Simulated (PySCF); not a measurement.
**C5H6FO+: runs on many settings**

Aim: see how C5H6FO+ (`COc1[cH+]c1CF`) answers to the choice of functional, basis, grid and SCF options, and what happens with inputs that are wrong on purpose.

Computed with PySCF 2.14.0, with density-fitted response routines of our own, on a single molecule in the gas phase. Atoms are numbered from 0 throughout.

### Step 1. Starting geometry

13 atoms, charge 1, multiplicity 1; geometry from: GFN2-xTB.

Bonds of the start (Å): C0–O1 1.44, O1–C2 1.24, C2–C3 1.40, C3–C4 1.37, C4–C5 1.45, C5–F6 1.36, C4–C2 1.42, C0–H7 1.09, C0–H8 1.09, C0–H9 1.09, C3–H10 1.07, C5–H11 1.10, C5–H12 1.10.

### Step 2. Spin-spin couplings: PBE0/def2-TZVP

What the job is given:

```
{"job": {"kind": "j", "xc": "PBE0", "basis": "def2-TZVP", "scf": {"guess": "huckel"}}, "charge": 1, "multiplicity": 1}
C      2.056792    -0.465156    -0.639586
O      1.540766     0.816185    -0.225607
C      0.353127     0.957575     0.114677
C     -0.687774     1.772003     0.564755
C     -0.953586     0.450191     0.344496
C     -1.836467    -0.705132     0.324197
F     -1.152179    -1.804482    -0.097188
H      2.453264    -0.340794    -1.647794
H      1.293971    -1.243387    -0.620642
H      2.875889    -0.715284     0.035471
H     -1.030711     2.737879     0.864316
H     -2.236325    -0.914747     1.328558
H     -2.681156    -0.544366    -0.363382
```

With the program's defaults for keys left out, this is: PBE0/def2-TZVP indirect spin-spin coupling, non-relativistic, gas phase.

Command:

```bash
$ OMP_NUM_THREADS=1 python probes_run.py task.json out
```

One launch serves the whole session: the jobs run in the order shown.

Standard output:

```text
final grid: 111088 points
cycle   1  E = -355.7942040095  dE =  9.207e+00  |g| = 7.398e+00  |ddm| = 6.583e+00
cycle   2  E = -314.2719064170  dE =  4.152e+01  |g| = 1.196e+01  |ddm| = 3.064e+02
cycle   3  E = -366.5642400904  dE = -5.229e+01  |g| = 3.086e+00  |ddm| = 3.067e+02
cycle   4  E = -364.5002219926  dE =  2.064e+00  |g| = 3.588e+00  |ddm| = 6.677e+00
cycle   5  E = -368.5187794570  dE = -4.019e+00  |g| = 5.063e-01  |ddm| = 5.870e+00
cycle   6  E = -368.5461781179  dE = -2.740e-02  |g| = 3.589e-01  |ddm| = 7.292e-01
cycle   7  E = -368.5739993756  dE = -2.782e-02  |g| = 1.004e-01  |ddm| = 3.202e-01
cycle   8  E = -368.5761911660  dE = -2.192e-03  |g| = 2.740e-02  |ddm| = 8.942e-02
cycle   9  E = -368.5763198675  dE = -1.287e-04  |g| = 1.134e-02  |ddm| = 2.965e-02
cycle  10  E = -368.5763406014  dE = -2.073e-05  |g| = 2.254e-03  |ddm| = 8.736e-03
cycle  11  E = -368.5763414949  dE = -8.936e-07  |g| = 7.167e-04  |ddm| = 1.975e-03
cycle  12  E = -368.5763415971  dE = -1.021e-07  |g| = 2.056e-04  |ddm| = 6.297e-04
cycle  13  E = -368.5763416063  dE = -9.238e-09  |g| = 4.522e-05  |ddm| = 1.619e-04
cycle  14  E = -368.5763416067  dE = -4.499e-10  |g| = 9.459e-06  |ddm| = 3.699e-05
converged SCF energy = -368.5763416067

Indirect spin-spin couplings (Hz)
  i      j    bonds     total        FC       PSO       DSO        SD
  0 C    1 O    1     26.103    28.017    -1.795    -0.119         -
  0 C    2 C    2     -3.669    -3.170    -0.438    -0.061         -
  0 C    3 C    3      3.380     3.556    -0.069    -0.107         -
  0 C    4 C    3      2.711     2.752    -0.024    -0.017         -
  0 C    6 F    5      2.534     2.279    -0.130     0.109     0.276
  0 C    7 H    1    146.786   146.051     0.082     0.653         -
  0 C    8 H    1    142.812   142.046     0.014     0.752         -
  0 C    9 H    1    146.591   145.854     0.084     0.654         -
  0 C   10 H    4      1.151     1.234     0.303    -0.385         -
  1 O    2 C    1     32.428    23.416     9.155    -0.142         -
  1 O    3 C    2     -6.952    -8.308     1.294     0.062         -
  1 O    4 C    2      7.504     5.124     2.326     0.053         -
  1 O    5 C    3     -1.097    -1.286     0.156     0.032         -
  1 O    6 F    4      0.822     0.710    -0.035     0.046     0.101
  1 O    7 H    2     -8.002    -7.613    -0.450     0.061         -
  1 O    8 H    2      0.897     1.169    -0.401     0.128         -
  1 O    9 H    2     -7.830    -7.440    -0.451     0.061         -
  1 O   10 H    3      2.354     2.053     0.081     0.220         -
  2 C    3 C    1     37.092    40.180    -3.317     0.230         -
  2 C    4 C    1     12.395    15.598    -3.479     0.277         -
  2 C    5 C    2     -4.357    -3.710    -0.625    -0.023         -
  2 C    6 F    3      5.382     4.508     0.762     0.041     0.072
  2 C    7 H    3      5.102     5.307     0.242    -0.447         -
  2 C    8 H    3      6.720     6.967    -0.439     0.191         -
  2 C    9 H    3      4.898     5.103     0.235    -0.440         -
  2 C   10 H    2     -1.692    -1.585     0.495    -0.602         -
  2 C   11 H    3      1.979     2.059     0.191    -0.271         -
  2 C   12 H    3      2.007     2.088     0.192    -0.272         -
  3 C    4 C    1     26.511    33.154    -6.823     0.179         -
  3 C    5 C    2     -0.148     0.607    -0.688    -0.067         -
  3 C    6 F    3      8.114     8.892    -0.972    -0.367     0.562
  3 C    8 H    4     -0.540    -0.378     0.144    -0.307         -
  3 C   10 H    1    240.411   241.214    -1.499     0.697         -
  3 C   11 H    3      2.030     2.163     0.087    -0.221         -
  3 C   12 H    3      2.025     2.159     0.087    -0.221         -
  4 C    5 C    1     56.954    59.212    -2.553     0.295         -
  4 C    6 F    2     24.754    29.930    -4.817     0.063    -0.422
  4 C    7 H    4     -0.201    -0.060     0.095    -0.236         -
  4 C    8 H    4     -0.219    -0.123    -0.361     0.266         -
  4 C    9 H    4     -0.197    -0.057     0.092    -0.232         -
  4 C   10 H    2     -1.256    -0.502    -0.036    -0.719         -
  4 C   11 H    2     -1.932    -1.776    -0.147    -0.009         -
  4 C   12 H    2     -2.019    -1.862    -0.148    -0.009         -
  5 C    6 F    1   -268.853  -313.119    24.016     0.722    19.528
  5 C    7 H    5     -0.166    -0.108     0.150    -0.208         -
  5 C    9 H    5     -0.168    -0.110     0.147    -0.205         -
  5 C   10 H    3     -0.792    -0.591     0.089    -0.291         -
  5 C   11 H    1    149.788   148.840    -0.059     1.007         -
  5 C   12 H    1    149.582   148.633    -0.058     1.008         -
  6 F    8 H    6      1.555     1.551    -2.629     2.011     0.622
  6 F   10 H    4      5.194     5.324     0.918    -1.412     0.364
  6 F   11 H    2     46.753    41.771    10.167    -1.310    -3.875
  6 F   12 H    2     46.825    41.857    10.159    -1.308    -3.883
  7 H    8 H    2    -11.638   -11.177     2.118    -2.578         -
  7 H    9 H    2    -14.499   -14.051     2.252    -2.701         -
  7 H   10 H    5     -0.396    -0.156     0.995    -1.235         -
  8 H    9 H    2    -11.670   -11.212     2.114    -2.572         -
  8 H   10 H    5     -0.367    -0.053     1.047    -1.361         -
  9 H   10 H    5     -0.401    -0.160     0.995    -1.235         -
 10 H   11 H    4     -1.660    -1.506     0.705    -0.860         -
 10 H   12 H    4     -1.663    -1.509     0.704    -0.858         -
 11 H   12 H    2    -23.522   -23.210     1.841    -2.153         -
```

It took 77 s on 1 thread of Arm Neoverse N1, shared host; peak memory 0.9 GiB.

This basis has no tight s functions, so the Fermi-contact terms are rough.

Beyond four bonds or across contacts, the largest of 1 Hz or more: C0–F6 2.5 Hz, F6–H8 1.6 Hz.

Couplings of 1 Hz or more over one to four bonds, nine at most for each number, with means over like pairs (isotopes 13C, 19F, 1H, 17O):

```tsv
pair	bonds	J (Hz)	Fermi contact (Hz)	dihedral (°)
C5–F6	1	-268.9	-313.1	–
C3–H10	1	240.4	241.2	–
C5–H11	1	149.7	148.7	–
C0–H7	1	145.4	144.7	–
C4–C5	1	57.0	59.2	–
C2–C3	1	37.1	40.2	–
O1–C2	1	32.4	23.4	–
C3–C4	1	26.5	33.2	–
C0–O1	1	26.1	28.0	–
F6–H11	2	46.8	41.8	–
C4–F6	2	24.8	29.9	–
H11–H12	2	-23.5	-23.2	–
H7–H8	2	-12.6	-12.1	–
O1–C4	2	7.5	5.1	–
O1–C3	2	-7.0	-8.3	–
O1–H7	2	-5.0	-4.6	–
C2–C5	2	-4.4	-3.7	–
C0–C2	2	-3.7	-3.2	–
C3–F6	3	8.1	8.9	-180
C2–H7	3	5.6	5.8	–
C2–F6	3	5.4	4.5	0
C0–C3	3	3.4	3.6	180
C0–C4	3	2.7	2.8	0
O1–H10	3	2.4	2.1	0
C3–H11	3	2.0	2.2	-60
C2–H11	3	2.0	2.1	119
O1–C5	3	-1.1	-1.3	0
F6–H10	4	5.2	5.3	–
H10–H11	4	-1.7	-1.5	–
C0–H10	4	1.2	1.2	–
```

Means hide unlike values in this fixed geometry: O1–H7 from -8.0 to 0.9 Hz. They hold only if the pairs exchange fast.

The spin-dipole term was solved for some atoms only; pairs without it lack that part.

The response was solved for the nuclei of C, F, H alone, so couplings that need other nuclei can be missing.

Quadrupole couplings from the field gradients of the same density:

```tsv
atom	isotope	eQq/h (MHz)	η
O1	17O	-9.334	0.00
```

### Step 3. Nuclear shieldings: B97-D/aug-pcSseg-1

Settings changed since step 2:

```diff
@@ -1,2 +1,2 @@
-{"job": {"kind": "j", "xc": "PBE0", "basis": "def2-TZVP", "scf": {"guess": "huckel"}}, "charge": 1, "multiplicity": 1}
+{"job": {"kind": "nmr", "xc": "B97-D", "basis": "aug-pcSseg-1", "pop": false, "scf": {"aux": "def2-qzvpp-jkfit", "conv": 1e-07}}, "charge": 1, "multiplicity": 1}
 C      2.056792    -0.465156    -0.639586
```

Level: GIAO B97-D/aug-pcSseg-1 NMR shielding, non-relativistic, gas phase.

Standard output:

```text
final grid: 111088 points
cycle   1  E = -368.4962986135  dE =  1.332e+00  |g| = 6.908e-01  |ddm| = 6.084e+00
cycle   2  E = -368.1474126695  dE =  3.489e-01  |g| = 1.554e+00  |ddm| = 2.860e+00
cycle   3  E = -368.5674622127  dE = -4.200e-01  |g| = 2.229e-01  |ddm| = 1.868e+00
cycle   4  E = -368.5763513022  dE = -8.889e-03  |g| = 1.105e-01  |ddm| = 5.828e-01
cycle   5  E = -368.5787684038  dE = -2.417e-03  |g| = 1.740e-02  |ddm| = 1.563e-01
cycle   6  E = -368.5788232409  dE = -5.484e-05  |g| = 6.958e-03  |ddm| = 4.831e-02
cycle   7  E = -368.5788333854  dE = -1.014e-05  |g| = 2.512e-03  |ddm| = 1.376e-02
cycle   8  E = -368.5788348484  dE = -1.463e-06  |g| = 7.312e-04  |ddm| = 5.254e-03
cycle   9  E = -368.5788349957  dE = -1.473e-07  |g| = 1.730e-04  |ddm| = 1.649e-03
cycle  10  E = -368.5788350025  dE = -6.741e-09  |g| = 5.385e-05  |ddm| = 3.293e-04
converged SCF energy = -368.5788350025

GIAO shielding tensors (ppm)
atom      isotropic    diamagn.    paramagn.     s11        s22        s33       span
  0 C      106.014     252.499    -146.485     63.949     75.518    178.574    114.626
  1 O      148.601     389.560    -240.958    -34.613    124.625    355.792    390.404
  2 C       15.894     220.450    -204.556    -57.391    -22.245    127.316    184.707
  3 C       40.913     237.972    -197.059    -66.696     12.396    177.038    243.734
  4 C       14.413     218.931    -204.518   -120.809      0.517    163.530    284.339
  5 C       99.505     240.848    -141.343     75.920     78.492    144.103     68.183
  6 F      402.761     496.732     -93.971    369.652    384.147    454.484     84.832
  7 H       26.429      27.665      -1.236     23.541     24.650     31.096      7.554
  8 H       26.565      29.205      -2.640     23.081     26.932     29.682      6.600
  9 H       26.435      27.734      -1.299     23.554     24.647     31.103      7.549
 10 H       23.362      34.830     -11.468     22.971     23.277     23.836      0.865
 11 H       25.186      19.765       5.421     21.166     24.846     29.546      8.381
 12 H       25.187      19.719       5.468     21.159     24.847     29.554      8.395
```

Wall time 51 s (1 thread of Arm Neoverse N1, shared host); peak memory 0.63 GiB.

Shifts follow as δ = σ(reference) − σ, with reference shieldings (ppm) from runs at the same level and on the same kind of geometry: 1H TMS 31.81, 13C TMS 182.3, 19F CFCl3 144.7, 17O H2O 322.2. The references are single molecules in the gas phase, so shifts against H2O, NH3, PH3, H3PO4 or CFCl3 are not on the usual liquid scales and can be off by tens of ppm. Atoms listed in one row are averaged.

```tsv
atoms	σ (ppm)	δ (ppm)
C4	14.4	167.9
C2	15.9	166.4
C3	40.9	141.4
C5	99.5	82.8
C0	106.0	76.3
H10	23.36	8.45
H11, H12	25.19	6.63
H7, H8, H9	26.48	5.34
O1	148.6	173.6
F6	402.8	-258.0
```

Ring of atoms C2, C3, C4: NICS(0) -25.2, NICS(1) -10.7, NICS(1)zz -17.0 ppm (means of both faces).

In rings of three or four atoms NICS is ruled by the nearby σ bonds, so it says little on aromaticity.

[end of part 1 of 2]
